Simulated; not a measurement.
# PrB: one candidate of a structure search

Aim: relax a trial structure of PrB and see where it ends.

Method: DFT PBE, scalar-relativistic, plane waves, PAW; 4f electrons in the core of a trivalent norm-conserving potential.

### 1 Starting point

The structure is cubic, space group F-43m (No. 216). Conventional cell: a = 5.564 Å, b = 5.564 Å, c = 5.564 Å, α = 90.00°, β = 90.00°, γ = 90.00°. Pr (site symmetry -43m) has 4 B at 2.41 Å in its first shell of neighbours. Around B (site symmetry -43m) lie 4 Pr at 2.41 Å.

Coordinates:

```xyz
2
Lattice="0.0000 2.7821 2.7821 2.7821 0.0000 2.7821 2.7821 2.7821 0.0000" Properties=species:S:1:pos:R:3 pbc="T T T"
Pr    1.3910    1.3910    1.3910
B     0.0000    0.0000    0.0000
```

The cell is invented: species swapped into a database cell of AlAs (F-43m, No. 216), with B on the Al sites and Pr on the As sites. The dimensions are guesses.

### 2 Probe: one point on a coarse mesh

The input, input.yaml:

```yaml
crystal:
  lattice:
    - [0.0, 2.78209047, 2.78209047]
    - [2.78209047, 0.0, 2.78209047]
    - [2.78209047, 2.78209047, 0.0]
  atoms:
    - { symbol: Pr, position: [0.25, 0.25, 0.25] }
    - { symbol: B, position: [0.0, 0.0, 0.0] }
basis:
  ecutwfc: 660
kpoints:
  mp_grid: { grid: [6, 6, 6] }
hamiltonian:
  xc: pbe
  pseudopotentials:
    kind: paw
    paw: { Pr: "pseudopotentials/pbe/nc/lanthanide_3plus/Pr.nc.paw" }
scf:
  occupations: { method: gaussian, width: 0.1 }
  lower_state_search: "off"
output:
  forces: true
  stress: true
  eigenvalues: true
```

Launch:

```sh
$ dft run input.yaml --threads 1 --pin off --max-ram 2560MiB --backend cpu --events-out ev --progress --plain --runs-dir out
```

The log of the run:

```text
[... 32 lines left out ...]
SCF 1 converged in 7 iterations: F = -1156.199894 eV  dr2 = 7.58e-10
SCF converged after 7 iterations
Free energy (F): -1156.199894 eV
Harris-Foulkes:  -1156.199894 eV  (|F-HF|=7.11e-10)
Internal energy: -1156.181857 eV  (E = F + TS)
E sigma→0 (E₀):  -1156.190876 eV
Entropy (-TS):   -0.018037 eV (-9.019 meV/atom)
Fermi energy:    9.263238 eV
--- Per-component energies (eV) ---
  E_band       = -53.703621
  E_kinetic    = 283.089497
  E_local      = -466.862423  (includes V_loc(G=0)·N_el)
  E_nonlocal   = 77.748899
  E_hartree    = 134.076473
  E_xc         = -265.810691
  E_vxc        = -213.057810  (∫ρ·V_xc dr)
  E_paw        = -78.696096  (= ΣΔE_a)
  E_vpaw       = -2.774686  (= ΣTr[D̂ρ^β])
  E_aug_tail   = -0.000001  (compensation charges beyond the density's cutoff)
  E_ewald      = -839.727516
  E_smearing   = -0.018037  (= −TS)
  E_closure    = -0.000000  (closes the sum)
  Σ components = -1156.199894   (vs F -1156.199894, Δ=0.00e0)
--- Forces (eV/Å), atoms counted from 1 ---
  atom   1  Pr     0.00000000     0.00000000    -0.00000000
  atom   2  B      0.00000000     0.00000000    -0.00000000
  max |Σ_I F_I| component: 2.68e-16 eV/Å
--- Stress (GPa, compression-positive) ---
       14.372519       0.000000      -0.000000
       -0.000000      14.372519       0.000000
       -0.000000       0.000000      14.372519
  P = ⅓ Tr σ = 14.3725 GPa (143.725 kbar)
--- Band table (eV; the first three rows and the last of 16) ---
  k-point 0: bands = ["-25.4928", "-7.2824", "-7.2824", "-7.2824", "3.1256", "8.2508", "8.2508", "8.2508", "13.4570", "13.4570", "13.9051"]
  k-point 1: bands = ["-25.4727", "-7.5342", "-7.3156", "-7.3156", "3.5800", "8.0769", "8.4849", "8.4849", "13.1433", "13.1433", "14.7240"]
  k-point 2: bands = ["-25.4321", "-7.9924", "-7.3803", "-7.3803", "4.2323", "8.5107", "8.8031", "8.8031", "13.4332", "13.4332", "14.9226"]
  k-point 15: bands = ["-25.3848", "-8.0554", "-7.7416", "-7.6288", "5.0839", "7.6751", "10.0500", "10.4829", "11.7273", "13.7858", "15.3768"]
```

Run time: 3.1 s. Hardware: 1 thread of Intel Xeon at 2.50GHz (Skylake/Cascade Lake), shared host; peak memory 0.31 GiB.

The probe gives pressure 14.4 GPa, largest force 0.00 eV/Å, gap on this mesh none (metal). A cheap, loose relaxation comes first.

### 3 Rough relaxation on the coarse mesh

input.yaml: that of step 2 with these lines changed.

```diff
@@ -24 +24,6 @@
   eigenvalues: true
+relax:
+  adjacent_minimum: "off"
+  f_tol: 0.04
+  max_steps: 70
+  cell: { stress_tol: 0.4 }
```

Launch:

```sh
$ dft run input.yaml --threads 1 --pin off --max-ram 2560MiB --backend cpu --events-out ev --progress --plain --runs-dir out
```

The log of the run:

```text
Warning: RAYON_NUM_THREADS=1 ignored (pool sized by the plan → 1); use --threads N
Pr: read from a norm-conserving record beside PAW files; such a site has no one-centre terms, and under a hybrid no exact exchange with its core (scaled_semilocal), whatever hamiltonian.pseudopotentials.frozen_core_exchange says
Engine: dft, x86_64-unknown-linux-gnu
Pseudopotentials: kind: paw
Pseudopotential: Pr, nc, valence charge 11, recommended cutoff 653.07327 eV (normal), <dir>
Pseudopotential: B, paw, valence charge 3, recommended cutoff 420 eV (normal), B.paw
Functional definition: PBE
  parameter kappa = 0.804
  parameter beta = 0.06672455060314922
  exchange = pbe_x(kappa = kappa, mu = beta*pi^2/3)
  correlation = pbe_c(beta = beta)
Crystal: 2 atoms, lattice volume = 43.067 Å³
Basis set: ecut = 660 eV, 1639 PW (Γ), exchange–correlation on 72×72×72 points (8 copies of the dense FFT grid, shifted against one another)
Bands: 11, of which v1, the nominal top of the filled ones, is band 7 counted from 1 (6 counted from 0)
Symmetry: 24 space group operations
Space group: F-43m (ITA 216), of the structure as read, at distance tolerance 3.5e-5 Å
k-points: 16 of 216 (time reversal used)
Non-local potential: Pr, projectors of the file, l = 0: 2, l = 1: 2, l = 2: 2, l = 3: 1
Non-local potential: B, projectors of the file, l = 0: 2, l = 1: 2, l = 2: 1
PAW form: soft (Blöchl's): semilocal exchange-correlation on the pseudo side does not see the compensation charge
PAW one-centre angular grid: B, 110 points (default); XC on 64 Gauss nodes
Initial density: superposition of atomic densities (chi_scale 0.1, normalization cell, long waves kept (reshape's long-wave potential 0.00 eV rms))
Initial wavefunctions: pseudopotential atomic-orbital guess
Functional: x = pbe(κ = 0.804, μ = 0.2195149727645171), c = pbe(β = 0.06672455060314922)
SCF iter   1: F=—  HF=-1156.803679 eV  |F-HF|=—  |Δ(HF+E_count)|=         —  Δρ=4.91e-2  dr2=2.05e0  ethr=3.10e-3  ⟨swp⟩=5.2  Hψ=955  notcnv=0
preconditioner: auto → none  [insulator: Δε(μ)=0.125 eV  Ē_g=13.078 eV  σ=0.100 eV  W_gap=0.62  n_scr=14 (ndim 8)  ℏωp=19.6 eV  f_vac=0.000  D(μ)=2.76/eV (n_scr^D=26)  ε∞_Penn≈3.2]
SCF iter   2: F=—  HF=-1156.242186 eV  |F-HF|=—  |Δ(HF+E_count)|=   5.61e-1  Δρ=1.74e-2  dr2=1.59e-1  ethr=3.10e-3  ⟨swp⟩=2.9  Hψ=436  notcnv=0  defer=5
SCF iter   3: F=—  HF=-1156.199309 eV  |F-HF|=—  |Δ(HF+E_count)|=   4.29e-2  Δρ=6.85e-3  dr2=1.61e-2  ethr=1.13e-3  ⟨swp⟩=2.0  Hψ=275  notcnv=0  defer=5
SCF iter   4: F=—  HF=-1156.199806 eV  |F-HF|=—  |Δ(HF+E_count)|=   4.97e-4  Δρ=9.68e-4  dr2=3.66e-4  ethr=1.15e-4  ⟨swp⟩=2.0  Hψ=279  notcnv=0  defer=5
SCF iter   5: F=—  HF=-1156.199890 eV  |F-HF|=—  |Δ(HF+E_count)|=   8.35e-5  Δρ=1.87e-4  dr2=7.86e-6  ethr=2.61e-6  ⟨swp⟩=2.5  Hψ=274  notcnv=0  defer=5
SCF iter   6: F=—  HF=-1156.199894 eV  |F-HF|=—  |Δ(HF+E_count)|=   4.58e-6  Δρ=2.02e-5  dr2=1.58e-7  ethr=5.62e-8  ⟨swp⟩=2.7  Hψ=296  notcnv=0  defer=3
SCF iter   7: F=-1156.199894 eV  HF=-1156.199894 eV  |F-HF|=7.10e-10  |Δ(HF+E_count)|=   4.09e-8  Δρ=1.91e-6  dr2=7.57e-10  ethr=7.14e-10  ⟨swp⟩=7.1  Hψ=885  notcnv=0
SCF 1 converged in 7 iterations: F = -1156.199894 eV  dr2 = 7.57e-10
relax step   1: F+E_penalty+E_count = -1156.19989415 eV  Δ(F+E_penalty+E_count) = +0.000e0 eV  max|allowed force component| = 6.476e-17 eV/Å  Δτ_max = 0.0000 Å  P = +14.373 GPa  Ω = 43.067 Å³  (7 SCF iters, dr2 threshold 1.00e-7 eV, accepted)
Crystal: 2 atoms, lattice volume = 49.677 Å³
Basis set: ecut = 660 eV, 1917 PW (Γ), exchange–correlation on 72×72×72 points (8 copies of the dense FFT grid, shifted against one another)
Initial density: handed on by an earlier stage of this run
Initial wavefunctions: those handed on with the density
iter 1 solved again at ethr=9.71e-4 eV; its pass at ethr=3.10e-3 eV (dr2=1.36e-1 eV) is discarded
SCF iter   1: F=—  HF=-1156.598215 eV  |F-HF|=—  |Δ(HF+E_count)|=         —  Δρ=1.18e-2  dr2=1.35e-1  ethr=9.71e-4  ⟨swp⟩=1.0  Hψ=1517  notcnv=0
preconditioner: auto → Kerker (q_TF=auto, 2.209 Å⁻¹)  [metal: Δε(μ)=0.025 eV  Ē_g=12.799 eV  σ=0.100 eV  W_gap=0.14  n_scr=14 (ndim 8)  ℏωp=18.3 eV  f_vac=0.000  D(μ)=3.92/eV (n_scr^D=58)]
SCF iter   2: F=—  HF=-1156.571566 eV  |F-HF|=—  |Δ(HF+E_count)|=   2.66e-2  Δρ=5.64e-3  dr2=3.14e-2  ethr=9.64e-4  ⟨swp⟩=2.1  Hψ=249  notcnv=0
SCF iter   3: F=—  HF=-1156.568055 eV  |F-HF|=—  |Δ(HF+E_count)|=   3.51e-3  Δρ=1.58e-3  dr2=2.19e-3  ethr=2.24e-4  ⟨swp⟩=2.0  Hψ=235  notcnv=0
SCF iter   4: F=—  HF=-1156.568559 eV  |F-HF|=—  |Δ(HF+E_count)|=   5.04e-4  Δρ=4.15e-4  dr2=1.35e-4  ethr=1.57e-5  ⟨swp⟩=2.7  Hψ=287  notcnv=0
SCF iter   5: F=—  HF=-1156.568562 eV  |F-HF|=—  |Δ(HF+E_count)|=   3.29e-6  Δρ=9.13e-5  dr2=5.19e-6  ethr=9.65e-7  ⟨swp⟩=2.0  Hψ=227  notcnv=0
SCF iter   6: F=-1156.568564 eV  HF=-1156.568564 eV  |F-HF|=8.57e-8  |Δ(HF+E_count)|=   1.12e-6  Δρ=1.37e-5  dr2=1.26e-7  ethr=1.43e-9  ⟨swp⟩=4.8  Hψ=1088  notcnv=0
SCF 2 converged in 6 iterations: F = -1156.568564 eV  dr2 = 1.26e-7
relax step   2: F+E_penalty+E_count = -1156.56856363 eV  Δ(F+E_penalty+E_count) = -3.687e-1 eV  max|allowed force component| = 5.956e-17 eV/Å  Δτ_max = 0.0000 Å  P = +4.130 GPa  Ω = 49.677 Å³  energy of the carried Pulay correction = -1.472e-4 eV  (6 SCF iters, dr2 threshold 2.00e-7 eV, accepted)
Crystal: 2 atoms, lattice volume = 52.949 Å³
Basis set: ecut = 660 eV, 2085 PW (Γ), exchange–correlation on 72×72×72 points (8 copies of the dense FFT grid, shifted against one another)
iter 1 solved again at ethr=1.21e-4 eV; its pass at ethr=3.10e-3 eV (dr2=1.70e-2 eV) is discarded
SCF iter   1: F=—  HF=-1156.618242 eV  |F-HF|=—  |Δ(HF+E_count)|=         —  Δρ=4.06e-3  dr2=1.75e-2  ethr=1.21e-4  ⟨swp⟩=1.9  Hψ=1387  notcnv=0
preconditioner: auto → Kerker (q_TF=auto, 2.186 Å⁻¹)  [metal: Δε(μ)=0.092 eV  Ē_g=12.778 eV  σ=0.100 eV  W_gap=0.42  n_scr=14 (ndim 8)  ℏωp=17.7 eV  f_vac=0.000  D(μ)=3.84/eV (n_scr^D=50)]
SCF iter   2: F=—  HF=-1156.614604 eV  |F-HF|=—  |Δ(HF+E_count)|=   3.64e-3  Δρ=1.78e-3  dr2=3.62e-3  ethr=1.21e-4  ⟨swp⟩=1.9  Hψ=209  notcnv=0
SCF iter   3: F=—  HF=-1156.614059 eV  |F-HF|=—  |Δ(HF+E_count)|=   5.45e-4  Δρ=5.90e-4  dr2=3.04e-4  ethr=2.59e-5  ⟨swp⟩=2.0  Hψ=222  notcnv=0
SCF iter   4: F=—  HF=-1156.614108 eV  |F-HF|=—  |Δ(HF+E_count)|=   4.84e-5  Δρ=2.23e-4  dr2=2.35e-5  ethr=2.17e-6  ⟨swp⟩=1.9  Hψ=267  notcnv=0
SCF iter   5: F=—  HF=-1156.614105 eV  |F-HF|=—  |Δ(HF+E_count)|=   2.84e-6  Δρ=1.04e-4  dr2=3.54e-6  ethr=1.68e-7  ⟨swp⟩=2.1  Hψ=295  notcnv=0
SCF iter   6: F=-1156.614105 eV  HF=-1156.614105 eV  |F-HF|=2.05e-8  |Δ(HF+E_count)|=   7.35e-8  Δρ=1.24e-5  dr2=5.02e-8  ethr=1.43e-9  ⟨swp⟩=4.9  Hψ=1077  notcnv=0
SCF 3 converged in 6 iterations: F = -1156.614105 eV  dr2 = 5.02e-8
relax step   3: F+E_penalty+E_count = -1156.61410474 eV  Δ(F+E_penalty+E_count) = -4.554e-2 eV  max|allowed force component| = 1.064e-16 eV/Å  Δτ_max = 0.0000 Å  P = +0.487 GPa  Ω = 52.949 Å³  energy of the carried Pulay correction = -2.126e-4 eV  (6 SCF iters, dr2 threshold 2.00e-7 eV, accepted)
Crystal: 2 atoms, lattice volume = 53.418 Å³
iter 1 solved again at ethr=3.39e-6 eV; its pass at ethr=3.10e-3 eV (dr2=4.75e-4 eV) is discarded
SCF iter   1: F=—  HF=-1156.614919 eV  |F-HF|=—  |Δ(HF+E_count)|=         —  Δρ=5.12e-4  dr2=2.85e-4  ethr=3.39e-6  ⟨swp⟩=2.2  Hψ=1263  notcnv=0
preconditioner: auto → Kerker (q_TF=auto, 2.183 Å⁻¹)  [metal: Δε(μ)=0.090 eV  Ē_g=12.761 eV  σ=0.100 eV  W_gap=0.41  n_scr=14 (ndim 8)  ℏωp=17.6 eV  f_vac=0.000  D(μ)=3.94/eV (n_scr^D=58)]
SCF iter   2: F=—  HF=-1156.614860 eV  |F-HF|=—  |Δ(HF+E_count)|=   5.85e-5  Δρ=2.37e-4  dr2=6.34e-5  ethr=2.04e-6  ⟨swp⟩=1.8  Hψ=205  notcnv=0
SCF iter   3: F=—  HF=-1156.614854 eV  |F-HF|=—  |Δ(HF+E_count)|=   6.31e-6  Δρ=6.99e-5  dr2=4.64e-6  ethr=4.53e-7  ⟨swp⟩=2.0  Hψ=225  notcnv=0
SCF iter   4: F=—  HF=-1156.614855 eV  |F-HF|=—  |Δ(HF+E_count)|=   9.52e-7  Δρ=2.67e-5  dr2=6.99e-7  ethr=3.32e-8  ⟨swp⟩=3.0  Hψ=284  notcnv=0
SCF iter   5: F=-1156.614855 eV  HF=-1156.614855 eV  |F-HF|=6.21e-9  |Δ(HF+E_count)|=   1.44e-7  Δρ=5.35e-6  dr2=2.18e-8  ethr=1.43e-9  ⟨swp⟩=6.0  Hψ=920  notcnv=0
SCF 4 converged in 5 iterations: F = -1156.614855 eV  dr2 = 2.18e-8
relax step   4: F+E_penalty+E_count = -1156.61485458 eV  Δ(F+E_penalty+E_count) = -7.498e-4 eV  max|allowed force component| = 1.550e-16 eV/Å  Δτ_max = 0.0000 Å  P = +0.034 GPa  Ω = 53.418 Å³  energy of the carried Pulay correction = -2.216e-4 eV  (5 SCF iters, dr2 threshold 2.00e-7 eV, accepted)
Initial wavefunctions: pseudopotential atomic-orbital guess (no wavefunctions were taken with the density)
iter 1 solved again at ethr=6.54e-8 eV; its pass at ethr=3.10e-3 eV (dr2=9.16e-6 eV) is discarded
SCF iter   1: F=—  HF=-1156.616116 eV  |F-HF|=—  |Δ(HF+E_count)|=         —  Δρ=1.46e-4  dr2=9.37e-7  ethr=6.54e-8  ⟨swp⟩=3.6  Hψ=1530  notcnv=0
preconditioner: auto → Kerker (q_TF=auto, 2.183 Å⁻¹)  [metal: Δε(μ)=0.089 eV  Ē_g=12.760 eV  σ=0.100 eV  W_gap=0.41  n_scr=14 (ndim 8)  ℏωp=17.6 eV  f_vac=0.000  D(μ)=3.96/eV (n_scr^D=58)]
SCF iter   2: F=—  HF=-1156.616118 eV  |F-HF|=—  |Δ(HF+E_count)|=   2.86e-6  Δρ=7.67e-5  dr2=2.57e-7  ethr=6.69e-9  ⟨swp⟩=2.1  Hψ=292  notcnv=0
SCF iter   3: F=-1156.616120 eV  HF=-1156.616120 eV  |F-HF|=6.63e-10  |Δ(HF+E_count)|=   1.51e-6  Δρ=1.83e-6  dr2=4.85e-10  ethr=9.14e-12  ⟨swp⟩=5.3  Hψ=1084  notcnv=0
SCF 5 converged in 3 iterations: F = -1156.616120 eV  dr2 = 4.85e-10
relax step   5: F+E_penalty+E_count = -1156.61611995 eV  Δ(F+E_penalty+E_count) = -1.265e-3 eV  max|allowed force component| = 1.365e-16 eV/Å  Δτ_max = 0.0000 Å  P = +0.099 GPa  Ω = 53.418 Å³  stress off target by 9.90e-2 GPa  SCF on the basis re-selected at this cell (its energy is not comparable with the rows above)  (3 SCF iters)
basis re-selected at this cell: Δ(F+E_penalty+E_count) = -1.265e-3 eV, ΔP = +0.065 GPa vs the last step (what re-selecting the basis moved, of the pressure what is left beyond the Pulay correction that the steps carried, after the strain that the cell walked since its last selection, with what the two solves' SCF thresholds leave and, on support functions, any second-order correction that the steps lacked; it is no measure of the basis error at this ecutwfc). This SCF's stress stands 9.90e-2 GPa from its target on what of the cell is left free (relax.cell.stress_tol is 4.00e-1 GPa) and its largest allowed force component is 1.36e-16 eV/Å (relax.f_tol is 4.00e-2 eV/Å): within both
SCF converged after 3 iterations
Free energy (F): -1156.616120 eV
Harris-Foulkes:  -1156.616120 eV  (|F-HF|=6.63e-10)
Internal energy: -1156.596328 eV  (E = F + TS)
E sigma→0 (E₀):  -1156.606224 eV
Entropy (-TS):   -0.019791 eV (-9.896 meV/atom)
Fermi energy:    6.957867 eV
--- Per-component energies (eV) ---
  E_band       = -89.691883
  E_kinetic    = 274.734390
  E_local      = -541.066661  (includes V_loc(G=0)·N_el)
  E_nonlocal   = 76.835547
  E_hartree    = 155.566574
  E_xc         = -262.563864
  E_vxc        = -208.684725  (∫ρ·V_xc dr)
  E_paw        = -78.551914  (= ΣΔE_a)
  E_vpaw       = -2.643697  (= ΣTr[D̂ρ^β])
  E_aug_tail   = -0.000000  (compensation charges beyond the density's cutoff)
  E_ewald      = -781.550401
  E_smearing   = -0.019791  (= −TS)
  E_closure    = 0.000000  (closes the sum)
  Σ components = -1156.616120   (vs F -1156.616120, Δ=0.00e0)
--- Forces (eV/Å), atoms counted from 1 ---
  atom   1  Pr    -0.00000000     0.00000000     0.00000000
  atom   2  B      0.00000000    -0.00000000    -0.00000000
  max |Σ_I F_I| component: 4.16e-17 eV/Å
--- Stress (GPa, compression-positive) ---
        0.099041      -0.000000      -0.000000
       -0.000000       0.099041      -0.000000
       -0.000000      -0.000000       0.099041
  P = ⅓ Tr σ = 0.0990 GPa (0.990 kbar)
--- Band table (eV; the first three rows and the last of 16) ---
  k-point 0: bands = ["-28.3875", "-10.2285", "-10.2285", "-10.2285", "0.9618", "6.2641", "6.2641", "6.2641", "10.5850", "10.5850", "10.7220"]
  k-point 1: bands = ["-28.3802", "-10.3428", "-10.2441", "-10.2441", "1.2757", "6.0232", "6.4385", "6.4385", "10.3667", "10.3667", "11.5032"]
  k-point 2: bands = ["-28.3654", "-10.5600", "-10.2749", "-10.2749", "1.8204", "6.0974", "6.6907", "6.6907", "10.5703", "10.5703", "11.7939"]
  k-point 15: bands = ["-28.3483", "-10.5947", "-10.4443", "-10.3891", "2.4634", "5.7064", "7.4600", "8.1016", "8.6815", "10.7432", "11.9399"]
--- Relaxed structure (4 steps of the walk, 4 accepted, 1 SCFs on fresh bases) ---
  F+E_penalty+E_count = -1156.61611995 eV   max|allowed force component| = 1.365e-16 eV/Å   (the final SCF, on the basis selected at the relaxed cell)
  cell:  # Å, volume = 53.4180 Å³
    - [2.0381488131582354e-34, 2.9891839578417136, 2.9891839578417136]
    - [2.9891839578417136, -2.770608542886977e-33, 2.9891839578417136]
    - [2.9891839578417136, 2.9891839578417136, 3.885221175082884e-34]
  atoms:
    - { symbol: Pr, position: [0.25, 0.25, 0.25] }
    - { symbol: B, position: [7.326418316690559e-34, -1.1479978307255284e-33, -7.49948331629742e-35] }
```

It took 17 s on 1 thread of Intel Xeon at 2.50GHz (Skylake/Cascade Lake), shared host; peak memory 0.34 GiB.

Step by step:

```
step  E - E(step 1) (eV/cell)  largest force component (eV/Å)  pressure (GPa)  volume (Å³)
   1                   0.0000                          0.0000           14.37        43.07
   2                  -0.3687                          0.0000            4.13        49.68
   3                  -0.4142                          0.0000            0.49        52.95
   4                  -0.4150                          0.0000            0.03        53.42
   5                  -0.4162                          0.0000            0.10        53.42
```

Step 1 is the start. Step 5 repeats the geometry before it on a plane-wave basis chosen anew for that cell, so its energy need not be comparable with the rows above.

Lengths and angles in the start's conventional setting:

|  | before | after | change |
| --- | --- | --- | --- |
| a (Å) | 5.564 | 5.978 | +7.4 % |
| b (Å) | 5.564 | 5.978 | +7.4 % |
| c (Å) | 5.564 | 5.978 | +7.4 % |
| volume (Å³/atom) | 21.53 | 26.71 | +24.0 % |
| shortest distance (Å) | 2.409 | 2.589 | +7.4 % |
| space group (0.01 Å) | F-43m | F-43m | same |

The run keeps the 24 symmetry operations of the start, so it could not have lowered the symmetry.

(Continued in part 2 of 2.)
